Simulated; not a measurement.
# MgCdO: from a guess to a relaxed structure, part 3 of 3

The task: take a trial cell of MgCdO to zero force and stress.

DFT PBE, scalar-relativistic, plane waves, PAW.

**7. What came out**

This closing draws on all 3 parts. Changes of volume or cell count from the first structure of part 1.

```
                                                              quantity                                                                      value
                                symmetry at the end (tolerance 0.05 Å)                                               space group P4/mmm (No. 123)
                                                     conventional cell  a = 3.761 Å, b = 3.761 Å, c = 3.765 Å, α = 90.00°, β = 90.00°, γ = 90.00°
                                                                volume                                                              17.75 Å³/atom
energy over the elements (uncorrected; H, N, O, F and Cl as molecules)                                                              -0.97 eV/atom
                                                       gap on the mesh                                                               none (metal)
```

**Reading.** The symmetry goes from space group P4mm (No. 99) to space group P4/mmm (No. 123), and the volume per atom grows by 9.4 % from the first guess. A negative formation energy is needed for stability but isn't enough; other structures and compounds were not set against it here. No finished test with a distortion of lower symmetry is shown, so the end may be a saddle point. A spin-polarised run here lost its starting moments, which speaks against magnetism, though one start doesn't rule it out. Other magnetic orders were not searched.

Wall times with 3 atoms in the input, where recorded: PBE single point (3 runs), 1.3 to 5.3 s each; PBE cell relaxation (2 runs), 23 to 34 s each. They ran on one thread of Intel Xeon 6975P-C (Granite Rapids). Launch command: `dft run input.yaml --threads 1 --pin off --max-ram 2560MiB --backend cpu --events-out ev --progress --plain --runs-dir out`. This isn't a like-for-like benchmark. The hosts were shared with other jobs. The program was a development build.
